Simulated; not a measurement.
# BiB2Sb (ordered alloy on zincblende lattice): from bands to localised orbitals

Aim: build maximally localised Wannier functions for BiB2Sb (ordered alloy on zincblende lattice) from several sets of trial orbitals, and check spreads and centres, and how well the models interpolate the bands. Plan: PBE, anion s p, 4×4×4; PBE, anion s p, 4×4×2; PBE, anion s p, 6×6×4; PBE, anion p, 4×4×4; PBE, all s p, disentangled, 4×4×4; r2SCAN, anion s p, 4×4×4; r2SCAN, all s p, disentangled, 4×4×4; HSE06, anion s p, 4×4×4; HSE06, all s p, disentangled, 4×4×4 (level, trial orbitals, Wannier mesh).

Computed with an electronic-structure code (plane waves, PAW, unless a step's input says otherwise).

1 further run of the same task is left out (it didn't finish). Runs told in other sessions of the task aren't counted.

## 1. The structure to begin with

The structure is tetragonal, space group P-4m2 (No. 115). The conventional cell has a = 3.793 Å, b = 3.793 Å, c = 5.365 Å, α = 90.00°, β = 90.00°, γ = 90.00°. Sb (site symmetry -4m2) is surrounded by 4 B at 2.29 Å. B (site symmetry 2mm) is surrounded by 2 Sb at 2.29 Å and 2 Bi at 2.36 Å. Bi (site symmetry -4m2) is surrounded by 4 B at 2.36 Å.

Structure file:

```xyz
4
Lattice="3.7932 0.0000 0.0000 0.0000 3.7932 0.0000 0.0000 0.0000 5.3646" Properties=species:S:1:pos:R:3 pbc="T T T"
Sb    0.0000    0.0000    0.0000
B     0.0000    1.8966    4.0868
Bi    1.8966    1.8966    2.6823
B     1.8966    0.0000    1.2777
```

Cell and atoms come from an earlier r2SCAN relaxation. No run includes spin-orbit coupling, which matters for Bi, Sb.

## 2. PBE, anion s p, 4×4×4

input.yaml reads:

```yaml
crystal:
  lattice:
    - [3.7932038829, 0.0, 0.0]
    - [0.0, 3.7932038829, 0.0]
    - [0.0, 0.0, 5.3645596203]
  atoms:
    - { symbol: Sb, position: [0.0, 0.0, 0.0] }
    - { symbol: B, position: [0.0, 0.5, 0.7618180387] }
    - { symbol: Bi, position: [0.5, 0.5, 0.5] }
    - { symbol: B, position: [0.5, 0.0, 0.2381819613] }
kpoints:
  mp_grid: { grid: [6, 6, 4] }
  band_path:
    path:
      - [[0.0, 0.0, 0.0], [3.464933597714e-53, 0.5, 1.844924719987e-68], [0.5, 0.5, 8.699578180836e-33], [0.0, 0.0, 0.0], [3.18770981206e-49, -1.078327280621e-84, 0.5], [-1.168219432947e-49, 0.5, 0.5], [0.5, 0.5, 0.5], [3.18770981206e-49, -1.078327280621e-84, 0.5]]
      - [[3.464933597714e-53, 0.5, 1.844924719987e-68], [-1.168219432947e-49, 0.5, 0.5]]
      - [[0.5, 0.5, 8.699578180836e-33], [0.5, 0.5, 0.5]]
    npoints: 10
hamiltonian:
  xc: pbe
scf:
  occupations: { method: fixed }
  n_extra_bands: 6
output:
  forces: false
  stress: false
  eigenvalues: true
  wannier:
    kmesh: [4, 4, 4]
    projections: [{ species: Sb, l: s, shell: 5 }, { species: Sb, l: p, shell: 5 }]
    minimise: true
    write_hr: true
    conv_tol: 1.0e-08
    max_iter: 3000
  write_density: true
  write_potential: true
  elf: true
  volumetric_format: npy
```

Launch:

```console
dft run input.yaml --threads 4 --pin off --max-ram 3686MiB --backend cpu --events-out ev --progress --plain --runs-dir out
```

Output:

```text
Warning: RAYON_NUM_THREADS=4 ignored (pool sized by the plan → 4); use --threads N
scf.n_extra_bands = 6 over 18 filled bands (N_el = 36.0): the run solves 24 bands
Engine: dft, aarch64-unknown-linux-gnu
Pseudopotentials: kind: paw
Pseudopotential: Sb, paw, valence charge 15, recommended cutoff 420 eV (normal), Sb.paw
Pseudopotential: B, paw, valence charge 3, recommended cutoff 420 eV (normal), B.paw
Pseudopotential: Bi, paw, valence charge 15, recommended cutoff 420 eV (normal), Bi.paw
Functional definition: PBE
  parameter kappa = 0.804
  parameter beta = 0.06672455060314922
  exchange = pbe_x(kappa = kappa, mu = beta*pi^2/3)
  correlation = pbe_c(beta = beta)
Crystal: 4 atoms, lattice volume = 77.187 Å³
Basis set: ecut = 420 eV, 1489 PW (Γ)
Bands: 24, of which v1, the nominal top of the filled ones, is band 18 counted from 1 (17 counted from 0)
Symmetry: 8 space group operations
Space group: P-4m2 (ITA 115), of the structure as read, at distance tolerance 4.3e-5 Å
k-points: 30 of 144 (time reversal used)
Non-local potential: Sb, projectors of the file, l = 0: 2, l = 1: 2, l = 2: 2, l = 3: 2
Non-local potential: B, projectors of the file, l = 0: 2, l = 1: 2, l = 2: 1
Non-local potential: Bi, projectors of the file, l = 0: 2, l = 1: 2, l = 2: 2, l = 3: 2
PAW form: soft (Blöchl's): semilocal exchange-correlation on the pseudo side does not see the compensation charge
PAW one-centre angular grid: Sb, 590 points (default); XC on 64 Gauss nodes
PAW one-centre angular grid: B, 110 points (default); XC on 64 Gauss nodes
PAW one-centre angular grid: Bi, 590 points (default); XC on 64 Gauss nodes
Initial density: superposition of atomic densities (neutral atoms: chi_scale 0, normalization atom), corrected by the library's trained network
Initial wavefunctions: pseudopotential atomic-orbital guess
Functional: x = pbe(κ = 0.804, μ = 0.2195149727645171), c = pbe(β = 0.06672455060314922)
SCF iter   1: F=—  HF=-19190.498597 eV  |F-HF|=—  |Δ(HF+E_count)|=         —  Δρ=2.10e-3  dr2=4.75e-3  ethr=1.77e-3  ⟨swp⟩=5.0  Hψ=2887  notcnv=0  defer=115
preconditioner: auto → Resta (q_TF=auto, 2.403 Å⁻¹)  ε∞=4.1  [insulator: Δε(μ)=0.632 eV  Ē_g=9.620 eV  n_scr=20 (ndim 8)  ℏωp=16.9 eV  f_vac=0.006  ε∞_Penn≈4.1]
SCF iter   2: F=—  HF=-19190.496916 eV  |F-HF|=—  |Δ(HF+E_count)|=   1.68e-3  Δρ=8.70e-4  dr2=7.51e-4  ethr=1.32e-5  ⟨swp⟩=2.2  Hψ=1570  notcnv=0  defer=117
SCF iter   3: F=—  HF=-19190.497165 eV  |F-HF|=—  |Δ(HF+E_count)|=   2.49e-4  Δρ=4.49e-4  dr2=2.34e-4  ethr=2.09e-6  ⟨swp⟩=2.9  Hψ=1233  notcnv=0  defer=117
SCF iter   4: F=—  HF=-19190.497332 eV  |F-HF|=—  |Δ(HF+E_count)|=   1.67e-4  Δρ=1.10e-4  dr2=1.56e-5  ethr=6.49e-7  ⟨swp⟩=2.0  Hψ=910  notcnv=0  defer=107
SCF iter   5: F=—  HF=-19190.497358 eV  |F-HF|=—  |Δ(HF+E_count)|=   2.62e-5  Δρ=2.43e-5  dr2=4.47e-7  ethr=4.34e-8  ⟨swp⟩=2.0  Hψ=905  notcnv=0  defer=53
SCF iter   6: F=-19190.497359 eV  HF=-19190.497359 eV  |F-HF|=2.57e-8  |Δ(HF+E_count)|=   9.79e-7  Δρ=5.81e-6  dr2=2.30e-8  ethr=2.78e-10  ⟨swp⟩=9.1  Hψ=3227  notcnv=0
SCF 1 converged in 6 iterations: F = -19190.497359 eV  dr2 = 2.30e-8
NSCF: frozen V_eff on 93 k-points
NSCF: frozen V_eff on 21 k-points
the Wannier pass solved 21 of the 64 points of its mesh, and has the states at the others by symmetry: states obtained by the crystal's operations at points that were solved too leave a residual of 2.15e-13 eV (read by the count's bands and the next), within 8.33e-6 eV
SCF converged after 6 iterations
Free energy (F): -19190.497359 eV
Harris-Foulkes:  -19190.497359 eV  (|F-HF|=2.57e-8)
Internal energy: -19190.497359 eV  (E = F + TS)
E sigma→0 (E₀):  -19190.497359 eV
Fermi energy:    10.616047 eV
--- Per-component energies (eV) ---
  E_band       = -237.189726
  E_kinetic    = 602.869484
  E_local      = -3152.530625  (includes V_loc(G=0)·N_el)
  E_nonlocal   = 948.679314
  E_hartree    = 1235.220645
  E_xc         = -350.681095
  E_vxc        = -313.022807  (∫ρ·V_xc dr)
  E_paw        = -15400.875975  (= ΣΔE_a)
  E_vpaw       = -793.627780  (= ΣTr[D̂ρ^β])
  E_aug_tail   = -0.000435  (compensation charges beyond the density's cutoff)
  E_ewald      = -3073.178671
  E_smearing   = -0.000000  (= −TS)
  E_closure    = 0.000000  (closes the sum)
  Σ components = -19190.497359   (vs F -19190.497359, Δ=0.00e0)
--- Band table (eV; the first three rows and the last of 30) ---
  k-point 0: bands = ["-18.7916", "-18.7769", "-18.7769", "-18.7648", "-18.7378", "-12.4473", "-12.3680", "-12.3680", "-12.3453", "-12.3096", "-3.3403", "0.2693", "2.6554", "7.0111", "7.0111", "10.4877", "10.6160", "10.6160", "11.4657", "11.6386", "12.1658", "13.4978", "13.4978", "13.5527"]
  k-point 1: bands = ["-18.7916", "-18.7769", "-18.7769", "-18.7647", "-18.7378", "-12.4473", "-12.3684", "-12.3684", "-12.3445", "-12.3096", "-3.0742", "-0.7660", "4.0780", "7.3179", "7.3179", "8.8941", "9.6547", "9.6547", "11.2609", "12.3748", "12.8281", "13.3567", "14.6955", "14.6955"]
  k-point 2: bands = ["-18.7916", "-18.7769", "-18.7769", "-18.7645", "-18.7378", "-12.4474", "-12.3687", "-12.3687", "-12.3438", "-12.3096", "-2.5514", "-1.7511", "6.1185", "6.8161", "7.9806", "7.9806", "8.5623", "8.5623", "11.4242", "12.0964", "13.5472", "13.5609", "16.5780", "16.5780"]
  k-point 29: bands = ["-18.7828", "-18.7828", "-18.7525", "-18.7521", "-18.7500", "-12.3955", "-12.3955", "-12.3544", "-12.3170", "-12.3042", "-0.2985", "0.9017", "2.9761", "2.9761", "5.9062", "5.9062", "6.2287", "6.3097", "14.2362", "14.5888", "14.5888", "15.0183", "15.9190", "15.9190"]
Wannier search: line search 1 of at most 3000: gauge-dependent spread (as the search counts it) 4.0933156 Å², largest recent change 1.9e-1 Å² and fall left 3.2e-3 Å² against conv_tol 1.0e-8 Å², 0 stops escaped
```

Run time: 4.2 s. Hardware: 4 threads of Arm Neoverse V1, shared host; peak memory 0.4 GiB.

wannier.win names the bands that the functions span: combinations of 11-17 (counted from 1; 18 are filled). Combinations are drawn from entangled bands, so such a model needn't follow any one band.

The head of wannier.spreads.toml:

```toml
omega_i_ang2 = 12.770951951493117
omega_d_ang2 = 0.057868707703744866
omega_od_ang2 = 0.8658316752131042
omega_total_ang2 = 13.694652334409966
least_projectability = 0.5675706381698239
b_vectors_match_mmn = true
n_iter = 24
converged = true
rejected_fitted_steps = 1
```

The functions (centres in Å, on-site energies from the top of the filled bands):

```csv
n,x,y,z,spread (Å²),on-site (eV),nearest atoms,distance (Å)
1,0.000,-0.875,-0.648,3.424,-7.046,Sb1,1.09
2,-0.875,0.000,0.648,3.424,-7.046,Sb1,1.09
3,0.875,0.000,0.648,3.424,-7.046,Sb1,1.09
4,0.000,0.875,-0.648,3.424,-7.046,Sb1,1.09
```

The largest hoppings ⟨m, 0|H|n, R⟩, one of each Hermitian pair (signs follow the phases of the functions):

```csv
m,n,R,distance (Å),t (eV)
2,3,0 0 0,1.75,-1.665
1,4,0 0 0,1.75,-1.665
4,1,0 1 0,2.04,-1.483
3,2,1 0 0,2.04,-1.483
2,4,0 0 0,1.79,-1.107
3,4,0 0 0,1.79,-1.107
1,2,0 0 0,1.79,-1.107
1,3,0 0 0,1.79,-1.107
```

Interpolated bands at the corners of the path, eV from the top of the filled bands:

```csv
point,e1,e2,e3,e4
Γ,-12.12,-7.96,-3.60,-3.60
X,-11.26,-7.56,-5.09,-2.06
M,-9.79,-7.84,-7.84,-3.77
Γ,-12.12,-7.96,-3.60,-3.60
Z,-12.36,-10.50,-2.64,-2.64
R,-11.05,-7.99,-7.57,-2.00
A,-9.71,-6.58,-6.58,-4.39
Z,-12.36,-10.50,-2.64,-2.64
X,-11.26,-7.56,-5.09,-2.06
R,-11.05,-7.99,-7.57,-2.00
M,-9.79,-7.84,-7.84,-3.77
A,-9.71,-6.58,-6.58,-4.39
```

Along the path each interpolated band stays within 1.78, 3.43, 1.06, 0.32 eV of the nearest computed level, from the lowest band up.

Misses of an eV or more mean that the model does not follow those bands.

Density in a lattice plane of the grid's cell (edges 3.79 and 5.36 Å, at 0.000 of the third edge), which holds Sb and B.

Ten even steps from '0' (0.02 e/Å³) to '9' (23.23 e/Å³):
```
6420000000000024
2100000000000001
0000000000000000
0000000000000000
0000000000000000
0000000000000000
0000000000000000
0000000000000000
0000000000000000
0000000000000000
0000000000000000
0000000000000000
0000000000000000
0000000000000000
0000000000000000
0000000000000000
0000000000000000
2100000000000001
6420000000000024
9720000000000027
```
Columns run along the first of these edges and rows up along the second, over one cell in 16 and 20 even steps from the bottom left corner. Atoms in the plane (fractional): Sb at (0.00, 0.00), B at (0.50, 0.24).

ELF in the same plane.

Ten even steps from '0' (0.00) to '9' (0.88):
```
0013344323443310
1123443111344321
3333431000134333
3344320000023443
4432100000001234
2211000000000112
0000000000000000
0000000010000000
0000011121110000
0000123333321000
0001235565532100
0002356777653200
0123466656664321
2345664212466543
4457874000478754
3457996202699754
3346899646998643
1124699878996421
0012478777874210
0002456555654200
```
Columns run along the first of these edges and rows up along the second, over one cell in 16 and 20 even steps from the bottom left corner. Atoms in the plane (fractional): Sb at (0.00, 0.00), B at (0.50, 0.24).

Both are smooth fields of the valence electrons: close to the nuclei they are not physical.

The highest ELF values outside the cores: 0.88 on the B–Sb line, 0.8 Å from B; 0.84 on the B–Bi line, 0.8 Å from B.

## 3. PBE, anion s p, 4×4×2

input.yaml: that of step 2 with these lines changed.

```diff
@@ -28,3 +28,3 @@
   wannier:
-    kmesh: [4, 4, 4]
+    kmesh: [4, 4, 2]
     projections: [{ species: Sb, l: s, shell: 5 }, { species: Sb, l: p, shell: 5 }]
@@ -34,5 +34 @@
     max_iter: 3000
-  write_density: true
-  write_potential: true
-  elf: true
-  volumetric_format: npy
```

Launch:

```console
dft run input.yaml --threads 4 --pin off --max-ram 3686MiB --backend cpu --events-out ev --progress --plain --runs-dir out
```

Output, shortened:

```text
Warning: RAYON_NUM_THREADS=4 ignored (pool sized by the plan → 4); use --threads N
scf.n_extra_bands = 6 over 18 filled bands (N_el = 36.0): the run solves 24 bands
[...]
[... 4 set-up lines as earlier in the session ...]
[...]
SCF converged after 6 iterations
Free energy (F): -19190.497359 eV
[...]
E sigma→0 (E₀):  -19190.497359 eV
Fermi energy:    10.616047 eV
[...]
--- Band table (eV; the first three rows and the last of 30) ---
[... band rows left out ...]
[...]
Wannier search: line search 1 of at most 3000: gauge-dependent spread (as the search counts it) 3.9597048 Å², largest recent change 1.5e-1 Å² and fall left 2.0e-3 Å² against conv_tol 1.0e-8 Å², 0 stops escaped
```

Run time: 3.9 s. Hardware: 4 threads of Arm Neoverse V1, shared host; peak memory 0.37 GiB.

wannier.win names the bands that the functions span: combinations of 11-17 (counted from 1; 18 are filled). Combinations are drawn from entangled bands, so such a model needn't follow any one band.

The head of wannier.spreads.toml:

```toml
omega_i_ang2 = 10.086413189258018
omega_d_ang2 = 0.02911365136498103
omega_od_ang2 = 0.7200800750260065
omega_total_ang2 = 10.835606915649006
least_projectability = 0.5675706386389158
b_vectors_match_mmn = true
n_iter = 22
converged = true
rejected_fitted_steps = 0
```

The functions (centres in Å, on-site energies from the top of the filled bands):

```csv
n,x,y,z,spread (Å²),on-site (eV),nearest atoms,distance (Å)
1,0.000,-0.890,-0.685,2.709,-7.000,Sb1,1.12
2,-0.890,0.000,0.685,2.709,-7.000,Sb1,1.12
3,0.890,0.000,0.685,2.709,-7.000,Sb1,1.12
4,0.000,0.890,-0.685,2.709,-7.000,Sb1,1.12
```

Along the path each interpolated band stays within 1.78, 3.43, 1.06, 0.32 eV of the nearest computed level, from the lowest band up.

Misses of an eV or more mean that the model does not follow those bands.

## 4. PBE, anion s p, 6×6×4

input.yaml: that of step 3 with these lines changed.

```diff
@@ -28,3 +28,3 @@
   wannier:
-    kmesh: [4, 4, 2]
+    kmesh: [6, 6, 4]
     projections: [{ species: Sb, l: s, shell: 5 }, { species: Sb, l: p, shell: 5 }]
```

Launch:

```console
dft run input.yaml --threads 4 --pin off --max-ram 3686MiB --backend cpu --events-out ev --progress --plain --runs-dir out
```

Output:

```text
Warning: RAYON_NUM_THREADS=4 ignored (pool sized by the plan → 4); use --threads N
scf.n_extra_bands = 6 over 18 filled bands (N_el = 36.0): the run solves 24 bands
[... 10 set-up lines as earlier in the session ...]
Crystal: 4 atoms, lattice volume = 77.187 Å³
Basis set: ecut = 420 eV, 1489 PW (Γ)
Bands: 24, of which v1, the nominal top of the filled ones, is band 18 counted from 1 (17 counted from 0)
[... 2 set-up lines as earlier in the session ...]
k-points: 30 of 144 (time reversal used)
[... 10 set-up lines as earlier in the session ...]
SCF iter   1: F=—  HF=-19190.498597 eV  |F-HF|=—  |Δ(HF+E_count)|=         —  Δρ=2.10e-3  dr2=4.75e-3  ethr=1.77e-3  ⟨swp⟩=5.0  Hψ=2887  notcnv=0  defer=115
preconditioner: auto → Resta (q_TF=auto, 2.403 Å⁻¹)  ε∞=4.1  [insulator: Δε(μ)=0.632 eV  Ē_g=9.620 eV  n_scr=20 (ndim 8)  ℏωp=16.9 eV  f_vac=0.006  ε∞_Penn≈4.1]
SCF iter   2: F=—  HF=-19190.496916 eV  |F-HF|=—  |Δ(HF+E_count)|=   1.68e-3  Δρ=8.70e-4  dr2=7.51e-4  ethr=1.32e-5  ⟨swp⟩=2.2  Hψ=1570  notcnv=0  defer=117
SCF iter   3: F=—  HF=-19190.497165 eV  |F-HF|=—  |Δ(HF+E_count)|=   2.49e-4  Δρ=4.49e-4  dr2=2.34e-4  ethr=2.09e-6  ⟨swp⟩=2.9  Hψ=1233  notcnv=0  defer=117
SCF iter   4: F=—  HF=-19190.497332 eV  |F-HF|=—  |Δ(HF+E_count)|=   1.67e-4  Δρ=1.10e-4  dr2=1.56e-5  ethr=6.49e-7  ⟨swp⟩=2.0  Hψ=910  notcnv=0  defer=107
SCF iter   5: F=—  HF=-19190.497358 eV  |F-HF|=—  |Δ(HF+E_count)|=   2.62e-5  Δρ=2.43e-5  dr2=4.47e-7  ethr=4.34e-8  ⟨swp⟩=2.0  Hψ=905  notcnv=0  defer=53
SCF iter   6: F=-19190.497359 eV  HF=-19190.497359 eV  |F-HF|=2.57e-8  |Δ(HF+E_count)|=   9.79e-7  Δρ=5.81e-6  dr2=2.30e-8  ethr=2.78e-10  ⟨swp⟩=9.1  Hψ=3227  notcnv=0
SCF 1 converged in 6 iterations: F = -19190.497359 eV  dr2 = 2.30e-8
NSCF: frozen V_eff on 93 k-points
NSCF: frozen V_eff on 33 k-points
the Wannier pass solved 33 of the 144 points of its mesh, and has the states at the others by symmetry: states obtained by the crystal's operations at points that were solved too leave a residual of 3.70e-13 eV (read by the count's bands and the next), within 6.67e-6 eV
SCF converged after 6 iterations
Free energy (F): -19190.497359 eV
Harris-Foulkes:  -19190.497359 eV  (|F-HF|=2.57e-8)
Internal energy: -19190.497359 eV  (E = F + TS)
E sigma→0 (E₀):  -19190.497359 eV
Fermi energy:    10.616047 eV
--- Per-component energies (eV) ---
  E_band       = -237.189726
  E_kinetic    = 602.869484
  E_local      = -3152.530625  (includes V_loc(G=0)·N_el)
  E_nonlocal   = 948.679314
  E_hartree    = 1235.220645
  E_xc         = -350.681095
  E_vxc        = -313.022807  (∫ρ·V_xc dr)
  E_paw        = -15400.875975  (= ΣΔE_a)
  E_vpaw       = -793.627780  (= ΣTr[D̂ρ^β])
  E_aug_tail   = -0.000435  (compensation charges beyond the density's cutoff)
  E_ewald      = -3073.178671
  E_smearing   = -0.000000  (= −TS)
  E_closure    = 0.000000  (closes the sum)
  Σ components = -19190.497359   (vs F -19190.497359, Δ=0.00e0)
--- Band table (eV; the first three rows and the last of 30) ---
  k-point 0: bands = ["-18.7916", "-18.7769", "-18.7769", "-18.7648", "-18.7378", "-12.4473", "-12.3680", "-12.3680", "-12.3453", "-12.3096", "-3.3403", "0.2693", "2.6554", "7.0111", "7.0111", "10.4877", "10.6160", "10.6160", "11.4657", "11.6386", "12.1658", "13.4978", "13.4978", "13.5527"]
  k-point 1: bands = ["-18.7916", "-18.7769", "-18.7769", "-18.7647", "-18.7378", "-12.4473", "-12.3684", "-12.3684", "-12.3445", "-12.3096", "-3.0742", "-0.7660", "4.0780", "7.3179", "7.3179", "8.8941", "9.6547", "9.6547", "11.2609", "12.3748", "12.8281", "13.3567", "14.6955", "14.6955"]
  k-point 2: bands = ["-18.7916", "-18.7769", "-18.7769", "-18.7645", "-18.7378", "-12.4474", "-12.3687", "-12.3687", "-12.3438", "-12.3096", "-2.5514", "-1.7511", "6.1185", "6.8161", "7.9806", "7.9806", "8.5623", "8.5623", "11.4242", "12.0964", "13.5472", "13.5609", "16.5780", "16.5780"]
  k-point 29: bands = ["-18.7828", "-18.7828", "-18.7525", "-18.7521", "-18.7500", "-12.3955", "-12.3955", "-12.3544", "-12.3170", "-12.3042", "-0.2985", "0.9017", "2.9761", "2.9761", "5.9062", "5.9062", "6.2287", "6.3097", "14.2362", "14.5888", "14.5888", "15.0183", "15.9190", "15.9190"]
Wannier search: line search 1 of at most 3000: gauge-dependent spread (as the search counts it) 4.4053729 Å², largest recent change 3.2e-1 Å² and fall left 3.6e-3 Å² against conv_tol 1.0e-8 Å², 0 stops escaped
```

It took 4.6 s on 4 threads of Arm Neoverse V1, shared host; peak memory 0.38 GiB.

wannier.win names the bands that the functions span: combinations of 11-18 (counted from 1; 18 are filled). Combinations are drawn from entangled bands, so such a model needn't follow any one band.

The head of wannier.spreads.toml:

```toml
omega_i_ang2 = 14.296409152603445
omega_d_ang2 = 0.05763489977749056
omega_od_ang2 = 0.8192511061142014
omega_total_ang2 = 15.173295158495137
least_projectability = 0.6221521611081627
b_vectors_match_mmn = true
n_iter = 23
converged = true
rejected_fitted_steps = 1
```

The functions (centres in Å, on-site energies from the top of the filled bands):

```
n       x       y       z  spread (Å²)  on-site (eV)  nearest atoms  distance (Å)
1   0.000  -0.874  -0.633        3.793        -7.078            Sb1          1.08
2  -0.874   0.000   0.633        3.793        -7.078            Sb1          1.08
3   0.874   0.000   0.633        3.793        -7.078            Sb1          1.08
4   0.000   0.874  -0.633        3.793        -7.078            Sb1          1.08
```

Along the path each interpolated band stays within 1.78, 3.58, 1.32, 0.32 eV of the nearest computed level, from the lowest band up.

Misses of an eV or more mean that the model does not follow those bands.

[end of part 1 of 3]
